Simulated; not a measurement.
# PaS (antiNiAs): how the settings move a single-point run

How sensitive is a single-point run of PaS (antiNiAs) to its settings? A reference run comes first, then two runs with altered input.

Method: reference: DFT PBEsol, scalar-relativistic, plane waves, PAW.

## Step 1: The starting structure

Symmetry: P6_3/mmc, No. 194, hexagonal system. The conventional cell has a = 3.616 Å, b = 3.616 Å, c = 7.101 Å, α = 90.00°, β = 90.00°, γ = 120.00°. Around Pa (site symmetry -6m2) lie 6 S at 2.74 Å. Around S (site symmetry -3m) lie 6 Pa at 2.74 Å.

As a file:

```xyz
4
Lattice="3.6158 0.0000 0.0000 -1.8079 3.1313 0.0000 0.0000 0.0000 7.1011" Properties=species:S:1:pos:R:3 pbc="T T T"
Pa    0.0000    2.0876    1.7753
Pa    1.8079    1.0438    5.3258
S     0.0000    0.0000    0.0000
S     0.0000    0.0000    3.5505
```

## Step 2: Reference

File input.yaml:

```yaml
crystal:
  lattice:
    - [3.6157672404, 0.0, 0.0]
    - [-1.8078836202, 3.1313462844, 0.0]
    - [0.0, 0.0, 7.1010793342]
  atoms:
    - { symbol: Pa, position: [0.3333333333, 0.6666666667, 0.25], spin: 0.05 }
    - { symbol: Pa, position: [0.6666666667, 0.3333333333, 0.75], spin: 0.05 }
    - { symbol: S, position: [0.0, 0.0, 0.0] }
    - { symbol: S, position: [0.0, 0.0, 0.5] }
basis:
  ecutwfc: 420
  ecutrho_ratio: 4
kpoints:
  mp_grid: { grid: [10, 10, 6] }
  band_path:
    path:
      - [[0.0, 0.0, 0.0], [0.5, 0.0, 0.0], [0.33333333, 0.33333333, 0.0], [0.0, 0.0, 0.0], [0.0, 0.0, 0.5], [0.5, 0.0, 0.5], [0.33333333, 0.33333333, 0.5], [0.0, 0.0, 0.5]]
      - [[0.5, 0.0, 0.5], [0.5, 0.0, 0.0]]
      - [[0.33333333, 0.33333333, 0.5], [0.33333333, 0.33333333, 0.0]]
    npoints: 14
hamiltonian:
  xc: pbesol
scf:
  occupations: { method: gaussian, width: 0.05 }
  lower_state_search: "off"
  n_extra_bands: 31
output:
  forces: true
  stress: true
  eigenvalues: true
  populations: true
  hubbard: { sites: [{ species: Pa, l: f }] }
  dos: { projected: true, de: 0.02, nscf_kmesh: { grid: [15, 15, 9] } }
  bader: false
  write_density: true
  write_potential: true
  elf: true
  volumetric_format: npy
magnetization:
  spin_polarized: true
checkpoint:
  read: start.run
  write: ck
  compress: false
  write_wavefunctions: false
  write_every: 100000
```

On the command line:

```
$ dft run input.yaml --threads 4 --pin off --max-ram 4096MiB --backend cpu --events-out ev --progress --plain --runs-dir out
```

From the output:

```text
[...]
Basis set: ecut = 420 eV, 1535 PW (Γ), exchange–correlation on 50×50×96 points (8 copies of the dense FFT grid, shifted against one another)
[...]
Magnetic group: BNS 194.263 (UNI 1493), of the structure as read, at distance tolerance 4.3e-5 Å
k-points: 56 of 600
[...]
SCF iter   1: F=—  HF=-28709.941567 eV  |F-HF|=—  |Δ(HF+E_count)|=         —  Δρ=9.23e-7 (↑8.99e-7 ↓9.23e-7)  dr2=1.50e-9  dr2_m=7.76e-13  M=0.000 μB ∫|m|=0.000 μB  β_m=0.30  ethr=1.34e-6  ⟨swp⟩=3.3  Hψ=37388  notcnv=0
[...]
preconditioner: auto → Kerker (q_TF=auto, 2.408 Å⁻¹)  [metal: Δε(μ)=0.009 eV  Ē_g=15.394 eV  σ=0.050 eV  W_gap=0.10  n_scr=22 (ndim 8)  ℏωp=24.1 eV  f_vac=0.000  D(μ)=6.81/eV (n_scr^D=80)]
[...]
SCF iter   2: F=—  HF=-28709.941567 eV  |F-HF|=—  |Δ(HF+E_count)|=   3.30e-7  Δρ=2.31e-7 (↑2.31e-7 ↓2.14e-7)  dr2=9.28e-11  dr2_m=3.90e-13  M=0.000 μB ∫|m|=0.000 μB  β_m=0.27  ethr=3.94e-12  ⟨swp⟩=11.8  Hψ=32483  notcnv=0
SCF iter   3: F=-28709.941567 eV  HF=-28709.941567 eV  |F-HF|=1.82e-11  |Δ(HF+E_count)|=    0.00e0  Δρ=1.78e-7 (↑1.78e-7 ↓1.63e-7)  dr2=4.84e-11  dr2_m=3.74e-13  M=0.000 μB ∫|m|=0.000 μB  ethr=1.00e-12  ⟨swp⟩=3.3  Hψ=16093  notcnv=0
[...]
SCF converged after 3 iterations
Magnetization: 0.0000 μB (19.0000 up, 19.0000 down)
[...]
Free energy (F): -28709.941567 eV
[...]
E sigma→0 (E₀):  -28709.937313 eV
[...]
Fermi energy:    16.973150 eV
[...]
  P = ⅓ Tr σ = 0.0506 GPa (0.506 kbar)
[...]
```

Wall time 20 s (4 threads of Arm Neoverse V2, shared host); peak memory 0.84 GiB.

## Step 3: Changing settings: accuracy high, lower_state_search left to its default

File input.yaml:

```yaml
crystal:
  lattice:
    - [3.615767240424, 0.0, 0.0]
    - [-1.807883620212, 3.131346284379, 0.0]
    - [0.0, 0.0, 7.1010793342]
  atoms:
    - { symbol: Pa, position: [0.3333333333333, 0.6666666666667, 0.25], spin: 2.0 }
    - { symbol: Pa, position: [0.6666666666667, 0.3333333333333, 0.75], spin: 2.0 }
    - { symbol: S, position: [0.0, 0.0, 0.0] }
    - { symbol: S, position: [0.0, 0.0, 0.5] }
basis:
  ecutwfc: 420
  ecutrho_ratio: 4
kpoints:
  mp_grid: { grid: [10, 10, 6] }
hamiltonian:
  xc: pbesol
scf:
  occupations: { method: gaussian, width: 0.05 }
output:
  forces: true
  stress: true
magnetization:
  spin_polarized: true
accuracy: high
```

On the command line:

```
$ dft run input.yaml --threads 4 --pin off --max-ram 4096MiB --backend cpu --events-out ev --progress --plain --runs-dir out
```

Output, cut to the lines that bear on the results:

```text
Warning: RAYON_NUM_THREADS=4 ignored (pool sized by the plan → 4); use --threads N
band count auto-derived: 37 (N_el = 38.0; filled up to band 19; 26 by the electrons, moments and atoms)
[...]
Pseudopotentials: kind: paw
Pseudopotential: Pa, paw, valence charge 13, recommended cutoff 420 eV (normal), Pa.paw
Pseudopotential: S, paw, valence charge 6, recommended cutoff 420 eV (normal), S.paw
Functional definition: PBEsol
[...]
Crystal: 4 atoms, lattice volume = 80.400 Å³
Basis set: ecut = 420 eV, 1535 PW (Γ), exchange–correlation on 60×60×108 points (8 copies of the dense FFT grid, shifted against one another)
Bands: 37, of which v1, the nominal top of the filled ones, is band 19 counted from 1 (18 counted from 0)
Symmetry: 24 space group operations
Space group: P63/mmc (ITA 194), of the structure as read, at distance tolerance 4.3e-5 Å
Magnetic group: BNS 194.263 (UNI 1493), of the structure as read, at distance tolerance 4.3e-5 Å
k-points: 56 of 600
[...]
Starting moments: Σ|m| = 4 μB on 2 of 4 sites
[...]
SCF iter   1: F=—  HF=-28710.093670 eV  |F-HF|=—  |Δ(HF+E_count)|=         —  Δρ=4.80e-2 (↑4.80e-2 ↓3.84e-2)  dr2=9.77e-1  dr2_m=1.22e0  M=1.005 μB ∫|m|=1.109 μB  β_m=0.30  ethr=2.57e-3  ⟨swp⟩=1.1  Hψ=22340  notcnv=0
[...]
spin=Collinear: Kerker preconditioning applied to the charge; magnetization (m = ρ↑ − ρ↓) channel mixes plain (no charge-response kernel on spin).
[...]
SCF iter  14: F=-28709.941567 eV  HF=-28709.941567 eV  |F-HF|=1.09e-11  |Δ(HF+E_count)|=  3.64e-12  Δρ=9.75e-9 (↑4.11e-9 ↓9.75e-9)  dr2=9.68e-14  dr2_m=2.29e-14  M=-0.000 μB ∫|m|=0.000 μB  ethr=1.00e-12  ⟨swp⟩=2.3  Hψ=10940  notcnv=0
[...]
WARN: the starting moments were not kept: the SCF closed with an absolute magnetisation of 1.5e-6 μB, where they sum to 4 μB in size (2 sites). That is at most 0.1 of that sum. Measured as dr2_m measures the in/out step, that magnetisation stands 2.7e-13 eV from none, at or under the [...]
SCF converged after 14 iterations
Magnetization: -0.0000 μB (19.0000 up, 19.0000 down)
Absolute magnetization: 0.0000 μB (∫|ρ↑−ρ↓|, with the PAW one-centre terms)
Spin contamination: 0.0000 ħ² per cell (⟨S²⟩ above its minimum at these occupations)
Per-site moments (μB) at R_I (Å): [(-4.735929683234652e-7, 1.1303935550013138), (-4.7359296838693716e-7, 1.1303935550013136), (6.262217223574949e-9, 1.1303935550013138), (6.262217214404203e-9, 1.1303935550013136)]
Free energy (F): -28709.941567 eV
[...]
E sigma→0 (E₀):  -28709.937313 eV
Entropy (-TS):   -0.008507 eV (-2.127 meV/atom)
Fermi energy:    16.973149 eV
[...]
--- Forces (eV/Å), atoms counted from 1 ---
  atom   1  Pa    -0.00000000     0.00000000     0.00000000
  atom   2  Pa     0.00000000     0.00000000    -0.00000000
  atom   3  S     -0.00000000     0.00000000     0.00000000
  atom   4  S     -0.00000000     0.00000000     0.00000000
[...]
--- Stress (GPa, compression-positive) ---
        0.008866       0.000000       0.000000
        0.000000       0.008866      -0.000000
        0.000000      -0.000000       0.134149
  P = ⅓ Tr σ = 0.0506 GPa (0.506 kbar)
```

Run time: 8.8 s. Hardware: 4 threads of Arm Neoverse V2, shared host; peak memory 0.59 GiB.

The changed input (accuracy level and search for lower states) leaves the energy the same to the digits printed.

## Step 4: Changing settings: xc_grid 1, lower_state_search left to its default

File input.yaml:

```yaml
crystal:
  lattice:
    - [3.615767240424, 0.0, 0.0]
    - [-1.807883620212, 3.131346284379, 0.0]
    - [0.0, 0.0, 7.1010793342]
  atoms:
    - { symbol: Pa, position: [0.3333333333333, 0.6666666666667, 0.25], spin: 2.0 }
    - { symbol: Pa, position: [0.6666666666667, 0.3333333333333, 0.75], spin: 2.0 }
    - { symbol: S, position: [0.0, 0.0, 0.0] }
    - { symbol: S, position: [0.0, 0.0, 0.5] }
basis:
  ecutwfc: 420
  ecutrho_ratio: 4
  xc_grid: 1
kpoints:
  mp_grid: { grid: [10, 10, 6] }
hamiltonian:
  xc: pbesol
scf:
  occupations: { method: gaussian, width: 0.05 }
output:
  forces: true
  stress: true
  write_density: true
  write_potential: true
  elf: true
  volumetric_format: npy
magnetization:
  spin_polarized: true
```

On the command line:

```
$ dft run input.yaml --threads 4 --pin off --max-ram 4096MiB --backend cpu --events-out ev --progress --plain --runs-dir out
```

Output, cut to the lines that bear on the results:

```text
Warning: RAYON_NUM_THREADS=4 ignored (pool sized by the plan → 4); use --threads N
band count auto-derived: 37 (N_el = 38.0; filled up to band 19; 26 by the electrons, moments and atoms)
[...]
Pseudopotentials: kind: paw
Pseudopotential: Pa, paw, valence charge 13, recommended cutoff 420 eV (normal), Pa.paw
Pseudopotential: S, paw, valence charge 6, recommended cutoff 420 eV (normal), S.paw
Functional definition: PBEsol
[...]
Crystal: 4 atoms, lattice volume = 80.400 Å³
Basis set: ecut = 420 eV, 1535 PW (Γ)
Bands: 37, of which v1, the nominal top of the filled ones, is band 19 counted from 1 (18 counted from 0)
Symmetry: 24 space group operations
Space group: P63/mmc (ITA 194), of the structure as read, at distance tolerance 4.3e-5 Å
Magnetic group: BNS 194.263 (UNI 1493), of the structure as read, at distance tolerance 4.3e-5 Å
k-points: 56 of 600
[...]
Starting moments: Σ|m| = 4 μB on 2 of 4 sites
[...]
WARN: the starting moments were not kept: the SCF closed with an absolute magnetisation of 1.7e-5 μB, where they sum to 4 μB in size (2 sites). That is at most 0.1 of that sum. Measured as dr2_m measures the in/out step, that magnetisation stands 3.5e-11 eV from none, at or under the [...]
SCF converged after 12 iterations
Magnetization: 0.0000 μB (19.0000 up, 19.0000 down)
Absolute magnetization: 0.0000 μB (∫|ρ↑−ρ↓|, with the PAW one-centre terms)
Spin contamination: 0.0000 ħ² per cell (⟨S²⟩ above its minimum at these occupations)
Per-site moments (μB) at R_I (Å): [(5.38313491486994e-6, 1.1303935550013138), (5.3831349149567826e-6, 1.1303935550013136), (-8.196205664898414e-8, 1.1303935550013138), (-8.19620566961621e-8, 1.1303935550013136)]
Free energy (F): -28709.941575 eV
[...]
E sigma→0 (E₀):  -28709.937322 eV
Entropy (-TS):   -0.008507 eV (-2.127 meV/atom)
Fermi energy:    16.973147 eV
[...]
--- Forces (eV/Å), atoms counted from 1 ---
  atom   1  Pa    -0.00000000     0.00000000     0.00000000
  atom   2  Pa     0.00000000    -0.00000000    -0.00000000
  atom   3  S     -0.00000000     0.00000000     0.00000000
  atom   4  S     -0.00000000     0.00000000     0.00000000
[...]
--- Stress (GPa, compression-positive) ---
        0.008917      -0.000000       0.000000
       -0.000000       0.008917      -0.000000
        0.000000      -0.000000       0.132711
  P = ⅓ Tr σ = 0.0502 GPa (0.502 kbar)
--- Band table (eV; the first three rows and the last of 112) ---
[...]
```

Run time: 9.3 s. Hardware: 4 threads of Arm Neoverse V2, shared host; peak memory 0.56 GiB.

Changing the numerical grids and search for lower states leaves the energy as it was (0.0 meV/atom).

## Step 5: Comparison

```
                                                     run     ending  energy change  pressure (GPa)  gap (eV)  force (eV/Å)  cycles               time
                                               reference  converged              0             0.1      0.00          0.00       -  20 s (other work)
1: accuracy high, lower_state_search left to its default  converged   0.0 meV/atom             0.1      0.00          0.00      14              8.8 s
    2: xc_grid 1, lower_state_search left to its default  converged   0.0 meV/atom             0.1      0.00          0.00      12              9.3 s
```

Times don't compare one to one where runs were asked for different outputs or read a saved state (see the inputs); cycles count all SCF loops of a run, searches for a lower state included, where those made up much of it.

Residual by cycle in the longest SCF loop of each run; runs are numbered as in the table. The quantity is the density residual dr2, in eV.

```
cycle  reference    run 1    run 2
    1     1.5e-9    0.977    0.977
    2    9.3e-11    0.502    0.501
    3    4.8e-11   0.0221   0.0222
    5          -   4.2e-4   4.2e-4
    6          -   4.1e-5   4.0e-5
    7          -   1.2e-6   1.3e-6
    8          -   3.2e-7   3.3e-7
    9          -   5.8e-8   5.6e-8
   10          -   9.5e-9   9.3e-9
   12          -  9.0e-11  9.0e-11
   13          -  2.8e-12        -
   14          -  9.7e-14        -
```

**Reading.** Among the runs that keep the physical model, none moves the energy noticeably.
